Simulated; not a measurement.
# TiMoSe4: what a guessed cell relaxes into, part 2 of 3

Where does this trial cell of TiMoSe4 go when cell and atoms are let free?

DFT PBE, scalar-relativistic, plane waves, PAW. Earlier steps stand in the parts before.

### 3 A loose first relaxation

input.yaml

```yaml
crystal:
  lattice:
    - [0.0, 4.38123568, 4.38123568]
    - [4.38123568, 0.0, 4.38123568]
    - [4.38123568, 4.38123568, 0.0]
  atoms:
    - { symbol: Ti, position: [0.25, 0.25, 0.25], spin: 1.0 }
    - { symbol: Mo, position: [0.0, 0.0, 0.0], spin: 1.0 }
    - { symbol: Se, position: [0.65473589, 0.65473589, 0.65473589] }
    - { symbol: Se, position: [0.65473589, 0.65473589, 0.03579234] }
    - { symbol: Se, position: [0.65473589, 0.03579234, 0.65473589] }
    - { symbol: Se, position: [0.03579234, 0.65473589, 0.65473589] }
basis:
  ecutwfc: 420
kpoints:
  mp_grid: { grid: [4, 4, 4] }
hamiltonian:
  xc: pbe
scf:
  occupations: { method: gaussian, width: 0.1 }
  lower_state_search: "off"
output:
  forces: true
  stress: true
  eigenvalues: true
  populations: true
magnetization:
  spin_polarized: true
relax:
  adjacent_minimum: "off"
  f_tol: 0.04
  max_steps: 70
  cell: { stress_tol: 0.4 }
```

Command:

```bash
dft run input.yaml --threads 1 --pin off --max-ram 2560MiB --backend cpu --events-out ev --progress --plain --runs-dir out
```

The log of the run:

```text
Warning: RAYON_NUM_THREADS=1 ignored (pool sized by the plan → 1); use --threads N
Engine: dft, x86_64-unknown-linux-gnu
Pseudopotentials: kind: paw
Pseudopotential: Ti, paw, valence charge 12, recommended cutoff 420 eV (normal), Ti.paw
Pseudopotential: Mo, paw, valence charge 14, recommended cutoff 420 eV (normal), Mo.paw
Pseudopotential: Se, paw, valence charge 16, recommended cutoff 420 eV (normal), Se.paw
Functional definition: PBE
  parameter kappa = 0.804
  parameter beta = 0.06672455060314922
  exchange = pbe_x(kappa = kappa, mu = beta*pi^2/3)
  correlation = pbe_c(beta = beta)
Crystal: 6 atoms, lattice volume = 168.198 Å³
Basis set: ecut = 420 eV, 3287 PW (Γ), exchange–correlation on 90×90×90 points (8 copies of the dense FFT grid, shifted against one another)
Bands: 56, of which v1, the nominal top of the filled ones, is band 45 counted from 1 (44 counted from 0)
Symmetry: 24 space group operations
Space group: F-43m (ITA 216), of the structure as read, at distance tolerance 5.5e-5 Å
Magnetic group: BNS 216.74 (UNI 1576), of the structure as read, at distance tolerance 5.5e-5 Å
k-points: 8 of 64 (time reversal used)
Non-local potential: Ti, projectors of the file, l = 0: 3, l = 1: 2, l = 2: 3, l = 3: 1
Non-local potential: Mo, projectors of the file, l = 0: 3, l = 1: 2, l = 2: 2, l = 3: 1
Non-local potential: Se, projectors of the file, l = 0: 2, l = 1: 2, l = 2: 3, l = 3: 1
PAW form: soft (Blöchl's): semilocal exchange-correlation on the pseudo side does not see the compensation charge
PAW one-centre angular grid: Ti, 590 points (default); XC on 64 Gauss nodes
PAW one-centre angular grid: Mo, 590 points (default); XC on 64 Gauss nodes
PAW one-centre angular grid: Se, 590 points (default); XC on 64 Gauss nodes
Initial density: superposition of atomic densities (chi_scale 0.1, normalization cell, long waves kept (reshape's long-wave potential 0.01 eV rms))
Starting moments: Σ|m| = 2 μB on 2 of 6 sites
Initial wavefunctions: pseudopotential atomic-orbital guess
Functional: x = pbe(κ = 0.804, μ = 0.2195149727645171), c = pbe(β = 0.06672455060314922)
SCF iter   1: F=—  HF=-29339.513611 eV  |F-HF|=—  |Δ(HF+E_count)|=         —  Δρ=1.78e-1 (↑1.56e-1 ↓1.78e-1)  dr2=4.37e2  dr2_m=7.98e-1  M=0.500 μB ∫|m|=0.506 μB  β_m=0.30  ethr=3.10e-3  ⟨swp⟩=5.8  Hψ=3616  notcnv=0
preconditioner: auto → Kerker (q_TF=auto, 2.458 Å⁻¹)  [metal: Δε(μ)=0.064 eV  Ē_g=6.303 eV  σ=0.100 eV  W_gap=0.35  n_scr=50 (ndim 8)  ℏωp=16.2 eV  f_vac=0.001  D(μ)=4.71/eV (n_scr^D=26)]
spin=Collinear: Kerker preconditioning applied to the charge; magnetization (m = ρ↑ − ρ↓) channel mixes plain (no charge-response kernel on spin).
SCF iter   2: F=—  HF=-29337.333463 eV  |F-HF|=—  |Δ(HF+E_count)|=    2.18e0  Δρ=1.01e-1 (↑1.01e-1 ↓9.01e-2)  dr2=1.35e2  dr2_m=4.70e-1  M=0.394 μB ∫|m|=0.409 μB  β_m=0.30  ethr=3.10e-3  ⟨swp⟩=4.8  Hψ=2376  notcnv=0  defer=55
SCF iter   3: F=—  HF=-29325.442665 eV  |F-HF|=—  |Δ(HF+E_count)|=    1.19e1  Δρ=6.61e-2 (↑6.61e-2 ↓4.54e-2)  dr2=3.39e1  dr2_m=2.10e-1  M=1.130 μB ∫|m|=1.171 μB  β_m=0.30  ethr=3.10e-3  ⟨swp⟩=3.9  Hψ=1984  notcnv=0  defer=65
SCF iter   4: F=—  HF=-29322.386873 eV  |F-HF|=—  |Δ(HF+E_count)|=    3.06e0  Δρ=5.40e-2 (↑5.40e-2 ↓3.87e-2)  dr2=2.65e1  dr2_m=1.10e-1  M=1.078 μB ∫|m|=1.209 μB  β_m=0.30  ethr=3.10e-3  ⟨swp⟩=3.1  Hψ=1939  notcnv=0  defer=52
SCF iter   5: F=—  HF=-29337.523251 eV  |F-HF|=—  |Δ(HF+E_count)|=    1.51e1  Δρ=1.76e-1 (↑1.73e-1 ↓1.76e-1)  dr2=4.40e2  dr2_m=1.31e-1  M=0.429 μB ∫|m|=0.433 μB  β_m=0.30  ethr=3.10e-3  ⟨swp⟩=4.3  Hψ=3015  notcnv=0  defer=42
SCF iter   6: F=—  HF=-29322.292133 eV  |F-HF|=—  |Δ(HF+E_count)|=    1.52e1  Δρ=5.11e-2 (↑5.11e-2 ↓4.20e-2)  dr2=3.36e1  dr2_m=4.10e-2  M=0.915 μB ∫|m|=1.042 μB  β_m=0.30  ethr=3.10e-3  ⟨swp⟩=4.1  Hψ=2368  notcnv=0  defer=41
SCF iter   7: F=—  HF=-29320.679864 eV  |F-HF|=—  |Δ(HF+E_count)|=    1.61e0  Δρ=3.84e-2 (↑3.84e-2 ↓3.22e-2)  dr2=1.71e1  dr2_m=6.37e-2  M=1.160 μB ∫|m|=1.362 μB  β_m=0.30  ethr=3.10e-3  ⟨swp⟩=2.4  Hψ=1167  notcnv=0  defer=46
SCF iter   8: F=—  HF=-29319.612607 eV  |F-HF|=—  |Δ(HF+E_count)|=    1.07e0  Δρ=2.57e-2 (↑2.57e-2 ↓1.83e-2)  dr2=6.16e0  dr2_m=7.00e-2  M=1.159 μB ∫|m|=1.588 μB  β_m=0.30  ethr=3.10e-3  ⟨swp⟩=3.1  Hψ=1137  notcnv=0  defer=43
SCF iter   9: F=—  HF=-29319.463979 eV  |F-HF|=—  |Δ(HF+E_count)|=   1.49e-1  Δρ=2.86e-2 (↑1.28e-2 ↓2.86e-2)  dr2=7.02e0  dr2_m=1.24e-1  M=1.201 μB ∫|m|=1.971 μB  β_m=0.30  ethr=3.10e-3  ⟨swp⟩=2.6  Hψ=1239  notcnv=0  defer=36
SCF iter  10: F=—  HF=-29319.377645 eV  |F-HF|=—  |Δ(HF+E_count)|=   8.63e-2  Δρ=1.56e-2 (↑9.06e-3 ↓1.56e-2)  dr2=3.33e-1  dr2_m=2.05e-1  M=1.285 μB ∫|m|=2.528 μB  β_m=1.00  ethr=3.10e-3  ⟨swp⟩=1.1  Hψ=949  notcnv=0  defer=36
SCF iter  11: F=—  HF=-29320.312756 eV  |F-HF|=—  |Δ(HF+E_count)|=   9.35e-1  Δρ=3.29e-2 (↑2.91e-2 ↓3.29e-2)  dr2=1.25e1  dr2_m=1.72e-1  M=2.155 μB ∫|m|=3.225 μB  β_m=0.30  ethr=3.70e-4  ⟨swp⟩=3.3  Hψ=1900  notcnv=0  defer=35
SCF iter  12: F=—  HF=-29319.851291 eV  |F-HF|=—  |Δ(HF+E_count)|=   4.61e-1  Δρ=2.36e-2 (↑2.36e-2 ↓1.60e-2)  dr2=4.46e0  dr2_m=1.43e-1  M=2.010 μB ∫|m|=3.721 μB  β_m=1.00  ethr=3.70e-4  ⟨swp⟩=2.2  Hψ=1305  notcnv=0  defer=34
SCF iter  13: F=—  HF=-29319.858823 eV  |F-HF|=—  |Δ(HF+E_count)|=   7.53e-3  Δρ=1.57e-2 (↑1.57e-2 ↓8.89e-3)  dr2=2.01e-1  dr2_m=2.31e-1  M=2.019 μB ∫|m|=4.871 μB  β_m=1.00  ethr=3.70e-4  ⟨swp⟩=2.5  Hψ=1490  notcnv=0  defer=34
SCF iter  14: F=—  HF=-29320.113407 eV  |F-HF|=—  |Δ(HF+E_count)|=   2.55e-1  Δρ=3.03e-2 (↑6.84e-3 ↓3.03e-2)  dr2=2.28e0  dr2_m=5.14e-1  M=1.483 μB ∫|m|=6.231 μB  β_m=1.00  ethr=2.24e-4  ⟨swp⟩=2.4  Hψ=1181  notcnv=0  defer=34
SCF iter  15: F=—  HF=-29320.146318 eV  |F-HF|=—  |Δ(HF+E_count)|=   3.29e-2  Δρ=1.27e-2 (↑3.27e-3 ↓1.27e-2)  dr2=5.52e-1  dr2_m=6.27e-2  M=1.953 μB ∫|m|=6.082 μB  β_m=0.30  ethr=2.24e-4  ⟨swp⟩=3.1  Hψ=1882  notcnv=0  defer=32
Mixer restart at iter 15: flushing history
spin-set hold released at iteration 15 (site moments' squared step at or under half its running peak, from the soft ceiling on): the magnetisation degrees of freedom join the quasi-Newton model from the next iteration; the mixer history was flushed
SCF iter  16: F=—  HF=-29320.305984 eV  |F-HF|=—  |Δ(HF+E_count)|=   1.60e-1  Δρ=2.19e-2 (↑2.69e-3 ↓2.19e-2)  dr2=2.10e0  dr2_m=1.73e-1  M=1.253 μB ∫|m|=6.903 μB  β_m=0.15  ethr=2.24e-4  ⟨swp⟩=2.5  Hψ=1506  notcnv=0  defer=32  recentre
SCF iter  17: F=—  HF=-29320.222102 eV  |F-HF|=—  |Δ(HF+E_count)|=   8.39e-2  Δρ=7.02e-3 (↑2.63e-3 ↓7.02e-3)  dr2=1.49e-1  dr2_m=1.94e-2  M=1.801 μB ∫|m|=6.294 μB  β_m=0.08  ethr=2.24e-4  ⟨swp⟩=2.2  Hψ=1379  notcnv=0  defer=32
SCF iter  18: F=—  HF=-29320.296516 eV  |F-HF|=—  |Δ(HF+E_count)|=   7.44e-2  Δρ=3.13e-3 (↑1.97e-3 ↓3.13e-3)  dr2=2.43e-2  dr2_m=5.06e-3  M=1.642 μB ∫|m|=6.510 μB  β_m=0.11  ethr=1.65e-4  ⟨swp⟩=1.1  Hψ=890  notcnv=0  defer=32
SCF iter  19: F=—  HF=-29320.364685 eV  |F-HF|=—  |Δ(HF+E_count)|=   6.82e-2  Δρ=2.25e-3 (↑1.66e-3 ↓2.25e-3)  dr2=9.55e-3  dr2_m=3.24e-3  M=1.628 μB ∫|m|=6.611 μB  β_m=0.29  ethr=2.70e-5  ⟨swp⟩=2.2  Hψ=1019  notcnv=0  defer=32
SCF iter  20: F=—  HF=-29320.397125 eV  |F-HF|=—  |Δ(HF+E_count)|=   3.24e-2  Δρ=1.21e-3 (↑4.91e-4 ↓1.21e-3)  dr2=2.02e-3  dr2_m=7.79e-4  M=1.564 μB ∫|m|=6.791 μB  β_m=0.64  ethr=1.06e-5  ⟨swp⟩=2.6  Hψ=1702  notcnv=0  defer=32
SCF iter  21: F=—  HF=-29320.399515 eV  |F-HF|=—  |Δ(HF+E_count)|=   2.39e-3  Δρ=1.11e-3 (↑2.40e-4 ↓1.11e-3)  dr2=2.25e-3  dr2_m=4.63e-4  M=1.583 μB ∫|m|=6.794 μB  β_m=0.82  ethr=2.25e-6  ⟨swp⟩=2.0  Hψ=1397  notcnv=0  defer=32
SCF iter  22: F=—  HF=-29320.401615 eV  |F-HF|=—  |Δ(HF+E_count)|=   2.10e-3  Δρ=1.55e-3 (↑1.83e-4 ↓1.55e-3)  dr2=9.13e-3  dr2_m=8.04e-4  M=1.601 μB ∫|m|=6.784 μB  β_m=0.91  ethr=2.25e-6  ⟨swp⟩=2.1  Hψ=1580  notcnv=0  defer=32  recentre
SCF iter  23: F=—  HF=-29320.402210 eV  |F-HF|=—  |Δ(HF+E_count)|=   5.95e-4  Δρ=3.36e-4 (↑1.09e-4 ↓3.36e-4)  dr2=1.62e-4  dr2_m=4.93e-5  M=1.554 μB ∫|m|=6.830 μB  β_m=0.96  ethr=2.25e-6  ⟨swp⟩=2.0  Hψ=1578  notcnv=0  defer=32
SCF iter  24: F=—  HF=-29320.402410 eV  |F-HF|=—  |Δ(HF+E_count)|=   2.01e-4  Δρ=1.73e-4 (↑5.68e-5 ↓1.73e-4)  dr2=1.68e-4  dr2_m=9.88e-6  M=1.552 μB ∫|m|=6.826 μB  β_m=0.85  ethr=1.80e-7  ⟨swp⟩=2.1  Hψ=1575  notcnv=0  defer=32
SCF iter  25: F=—  HF=-29320.402410 eV  |F-HF|=—  |Δ(HF+E_count)|=   3.30e-7  Δρ=4.71e-5 (↑2.87e-5 ↓4.71e-5)  dr2=1.76e-5  dr2_m=7.76e-7  M=1.546 μB ∫|m|=6.830 μB  β_m=0.80  ethr=1.80e-7  ⟨swp⟩=1.0  Hψ=877  notcnv=0  defer=32
SCF iter  26: F=—  HF=-29320.402482 eV  |F-HF|=—  |Δ(HF+E_count)|=   7.23e-5  Δρ=1.94e-5 (↑1.56e-5 ↓1.94e-5)  dr2=1.20e-6  dr2_m=3.03e-7  M=1.542 μB ∫|m|=6.832 μB  β_m=0.88  ethr=1.96e-8  ⟨swp⟩=1.9  Hψ=1391  notcnv=0  defer=32
SCF iter  27: F=—  HF=-29320.402484 eV  |F-HF|=—  |Δ(HF+E_count)|=   1.29e-6  Δρ=1.10e-5 (↑3.75e-6 ↓1.10e-5)  dr2=4.49e-7  dr2_m=5.85e-8  M=1.540 μB ∫|m|=6.834 μB  β_m=0.94  ethr=1.33e-9  ⟨swp⟩=2.0  Hψ=1575  notcnv=0  defer=32
SCF iter  28: F=-29320.402484 eV  HF=-29320.402484 eV  |F-HF|=6.62e-9  |Δ(HF+E_count)|=   4.33e-8  Δρ=2.07e-6 (↑6.00e-7 ↓2.07e-6)  dr2=1.36e-8  dr2_m=1.88e-9  M=1.540 μB ∫|m|=6.834 μB  ethr=1.11e-10  ⟨swp⟩=8.7  Hψ=3363  notcnv=0
SCF 1 converged in 28 iterations: F = -29320.402484 eV  dr2 = 1.36e-8
relax step   1: F+E_penalty+E_count = -29320.40248378 eV  Δ(F+E_penalty+E_count) = +0.000e0 eV  max|allowed force component| = 3.931e0 eV/Å  Δτ_max = 0.0000 Å  P = +4.564 GPa  Ω = 168.198 Å³  (28 SCF iters, dr2 threshold 1.00e-7 eV, accepted)
[... from here on, the SCF cycles and remarks between the steps are left out ...]
relax step   2: F+E_penalty+E_count = -29323.78639365 eV  Δ(F+E_penalty+E_count) = -3.384e0 eV  max|allowed force component| = 1.636e0 eV/Å  Δτ_max = 0.1947 Å  P = -2.322 GPa  Ω = 150.786 Å³  energy of the carried Pulay correction = +1.725e-3 eV  (11 SCF iters, dr2 threshold 6.00e-7 eV, accepted)
relax step   3: F+E_penalty+E_count = -29325.42770888 eV  Δ(F+E_penalty+E_count) = -1.641e0 eV  max|allowed force component| = 8.835e-1 eV/Å  Δτ_max = 0.1589 Å  P = -1.497 GPa  Ω = 129.011 Å³  energy of the carried Pulay correction = +4.169e-3 eV  (13 SCF iters, dr2 threshold 6.00e-7 eV, accepted)
relax step   4: F+E_penalty+E_count = -29325.41102532 eV  Δ(F+E_penalty+E_count) = +1.668e-2 eV  max|allowed force component| = 9.489e-1 eV/Å  Δτ_max = 0.1599 Å  P = +5.901 GPa  Ω = 109.467 Å³  energy of the carried Pulay correction = +6.689e-3 eV  (22 SCF iters, dr2 threshold 6.00e-7 eV, rejected (line search))
relax step   5: F+E_penalty+E_count = -29325.73767513 eV  Δ(F+E_penalty+E_count) = -3.100e-1 eV  max|allowed force component| = 2.921e-1 eV/Å  Δτ_max = 0.0699 Å  P = -0.269 GPa  Ω = 122.093 Å³  energy of the carried Pulay correction = +5.022e-3 eV  (21 SCF iters, accepted)
relax step   6: F+E_penalty+E_count = -29325.75811696 eV  Δ(F+E_penalty+E_count) = -2.044e-2 eV  max|allowed force component| = 8.046e-2 eV/Å  Δτ_max = 0.0339 Å  P = -0.568 GPa  Ω = 122.680 Å³  energy of the carried Pulay correction = +4.948e-3 eV  (10 SCF iters, dr2 threshold 6.00e-7 eV, accepted)
relax step   7: F+E_penalty+E_count = -29325.76322103 eV  Δ(F+E_penalty+E_count) = -5.104e-3 eV  max|allowed force component| = 2.187e-3 eV/Å  Δτ_max = 0.0071 Å  P = -0.136 GPa  Ω = 121.286 Å³  energy of the carried Pulay correction = +5.124e-3 eV  (9 SCF iters, dr2 threshold 6.00e-7 eV, accepted)
relax step   8: F+E_penalty+E_count = -29325.75950801 eV  Δ(F+E_penalty+E_count) = +3.713e-3 eV  max|allowed force component| = 2.210e-3 eV/Å  Δτ_max = 0.0000 Å  P = -0.146 GPa  Ω = 121.286 Å³  stress off target by 1.46e-1 GPa  SCF on the basis re-selected at this cell (its energy is not comparable with the rows above)  (9 SCF iters)
basis re-selected at this cell: Δ(F+E_penalty+E_count) = +3.713e-3 eV, ΔP = -0.010 GPa vs the last step (what re-selecting the basis moved, of the pressure what is left beyond the Pulay correction that the steps carried, after the strain that the cell walked since its last selection, with what the two solves' SCF thresholds leave and, on support functions, any second-order correction that the steps lacked; it is no measure of the basis error at this ecutwfc). The dense FFT grid was sized anew with the basis: this SCF ran on 40×40×40 points, the steps before it on 45×45×45, so part of this shift can come from that change (see relax.cell in the input reference). This SCF's stress stands 1.46e-1 GPa from its target on what of the cell is left free (relax.cell.stress_tol is 4.00e-1 GPa) and its largest allowed force component is 2.21e-3 eV/Å (relax.f_tol is 4.00e-2 eV/Å): within both
SCF converged after 9 iterations
Magnetization: 0.9330 μB (45.4665 up, 44.5335 down)
Absolute magnetization: 4.1222 μB (∫|ρ↑−ρ↓|, with the PAW one-centre terms)
Spin contamination: 1.3864 ħ² per cell (⟨S²⟩ above its minimum at these occupations)
Per-site moments (μB) at R_I (Å): [(-1.2479230834817088, 1.3438237603417922), (2.30673129454937, 1.3436890206737047), (-0.03638067293552688, 1.1453272690795675), (-0.036380672935526936, 1.1453272690795675), (-0.03638067293552681, 1.1453272690795675), (-0.03638067293552707, 1.1453272690795675)]
Free energy (F): -29325.759508 eV
Harris-Foulkes:  -29325.759508 eV  (|F-HF|=1.19e-9)
Internal energy: -29325.708891 eV  (E = F + TS)
E sigma→0 (E₀):  -29325.734199 eV
Entropy (-TS):   -0.050617 eV (-8.436 meV/atom)
Fermi energy:    12.792432 eV
--- Per-component energies (eV) ---
  E_band       = -1653.057853
  E_kinetic    = 1179.835428
  E_local      = -10642.646283  (includes V_loc(G=0)·N_el)
  E_nonlocal   = -2216.924808
  E_hartree    = 5107.069702
  E_xc         = -693.402478
  E_vxc        = -737.774814  (∫ρ·V_xc dr)
  E_paw        = -11900.034984  (= ΣΔE_a)
  E_vpaw       = 550.315097  (= ΣTr[D̂ρ^β])
  E_aug_tail   = -0.002155  (compensation charges beyond the density's cutoff)
  E_ewald      = -10159.603313
  E_smearing   = -0.050617  (= −TS)
  E_closure    = 0.000000  (closes the sum)
  Σ components = -29325.759508   (vs F -29325.759508, Δ=0.00e0)
--- Forces (eV/Å), atoms counted from 1 ---
  atom   1  Ti    -0.00000000     0.00000000    -0.00000000
  atom   2  Mo     0.00000000    -0.00000000     0.00000000
  atom   3  Se     0.00220999     0.00220999     0.00220999
  atom   4  Se    -0.00220999    -0.00220999     0.00220999
  atom   5  Se    -0.00220999     0.00220999    -0.00220999
  atom   6  Se     0.00220999    -0.00220999    -0.00220999
  max |Σ_I F_I| component: 1.82e-17 eV/Å
--- Stress (GPa, compression-positive) ---
       -0.145789       0.000000       0.000000
        0.000000      -0.145789      -0.000000
        0.000000       0.000000      -0.145789
  P = ⅓ Tr σ = -0.1458 GPa (-1.458 kbar)
--- Band table (eV; the first three rows and the last of 16) ---
  k-point 0 ↑: bands = ["-48.8397", "-44.2038", "-36.2415", "-36.2223", "-36.2223", "-36.2223", "-36.2120", "-36.2120", "-36.2014", "-36.2014", "-36.2014", "-36.1828", "-36.1828", "-36.1828", "-36.1358", "-36.1358", "-36.1358", "-36.1324", "-36.1324", "-36.1274", "-36.1274", "-36.1274", "-22.9967", "-22.9967", "-22.9967", "-20.4582", "-20.4582", "-20.4582", "-4.1214", "0.1061", "0.1061", "0.1061", "3.8942", "6.3403", "6.3403", "6.3403", "7.5077", "7.5077", "10.9424", "11.8513", "11.8513", "11.8513", "12.8150", "12.8150", "13.9316", "13.9316", "13.9316", "14.1517", "14.1517", "14.1517", "14.5151", "14.5151", "15.0738", "15.0738", "15.0738", "15.5139"]
[... 3 lines left out ...]
--- Relaxed structure (7 steps of the walk, 6 accepted, 1 SCFs on fresh bases) ---
  F+E_penalty+E_count = -29325.75950801 eV   max|allowed force component| = 2.210e-3 eV/Å   (the final SCF, on the basis selected at the relaxed cell)
  cell:  # Å, volume = 121.2860 Å³
    - [-1.0560519088282793e-32, 3.9288027131414696, 3.9288027131414696]
    - [3.9288027131414696, -6.534995130836149e-33, 3.9288027131414696]
    - [3.9288027131414696, 3.9288027131414696, -1.0445694124682189e-32]
  atoms:
    - { symbol: Ti, position: [0.25, 0.25, 0.25] }
    - { symbol: Mo, position: [1.8645181623752683e-17, 2.1548770113312458e-17, 1.9602046012357608e-17] }
    - { symbol: Se, position: [0.6250689362520734, 0.6250689362520734, 0.6250689362520734] }
    - { symbol: Se, position: [0.6250689362520734, 0.6250689362520734, 0.12479319124377997] }
    - { symbol: Se, position: [0.6250689362520734, 0.12479319124377997, 0.6250689362520734] }
    - { symbol: Se, position: [0.12479319124377997, 0.6250689362520734, 0.6250689362520734] }
--- Löwdin populations: 6 sites ---
  site symbol       q [e]    m [muB]
     0     Ti     11.4143    -1.4743
     1     Mo     13.9002     2.6126
     2     Se     16.0416    -0.0427
     3     Se     16.0416    -0.0427
     4     Se     16.0416    -0.0427
     5     Se     16.0416    -0.0427
  spilling = 0.005769 (of n_electrons = 90.000000)
```

It took 2.8 min on 1 thread of Intel Xeon Platinum 8259CL at 2.50GHz (Skylake/Cascade Lake), shared host; peak memory 0.55 GiB.

The steps of the relaxation:

```
step  E - E(step 1) (eV/cell)  largest force component (eV/Å)  pressure (GPa)  volume (Å³)
   1                   0.0000                          3.9306            4.56       168.20
   2                  -3.3839                          1.6361           -2.32       150.79
   3                  -5.0252                          0.8835           -1.50       129.01
   4                  -5.0085                          0.9489            5.90       109.47
   5                  -5.3352                          0.2921           -0.27       122.09
   6                  -5.3556                          0.0805           -0.57       122.68
   7                  -5.3607                          0.0022           -0.14       121.29
   8                  -5.3570                          0.0022           -0.15       121.29
```

Step 1 is the start. Step 8 repeats the geometry before it on a plane-wave basis chosen anew for that cell, so its energy need not be comparable with the rows above. Step 4 was tried and not accepted.

Lengths and angles in the start's conventional setting:

|  | before | after | change |
| --- | --- | --- | --- |
| a (Å) | 8.762 | 7.858 | -10.3 % |
| b (Å) | 8.762 | 7.858 | -10.3 % |
| c (Å) | 8.762 | 7.858 | -10.3 % |
| volume (Å³/atom) | 28.03 | 20.21 | -27.9 % |
| shortest distance (Å) | 2.361 | 2.777 | +17.6 % |
| space group (0.01 Å) | F-43m | F-43m | same |

Forces and stress were held to the start's 24 operations: a distortion of lower symmetry was not tested.

Per atom:

| atom | moment in the atom's sphere (μB) | Löwdin electrons |
| --- | --- | --- |
| Ti1 | -1.25 | 11.41 |
| Mo2 | 2.31 | 13.90 |
| Se3 | -0.04 | 16.04 |
| Se4 | -0.04 | 16.04 |
| Se5 | -0.04 | 16.04 |
| Se6 | -0.04 | 16.04 |

The Löwdin counts miss 0.52 of the 90 electrons, which the atomic orbitals do not span, so they are no charges.

(Continued in part 3 of 3.)
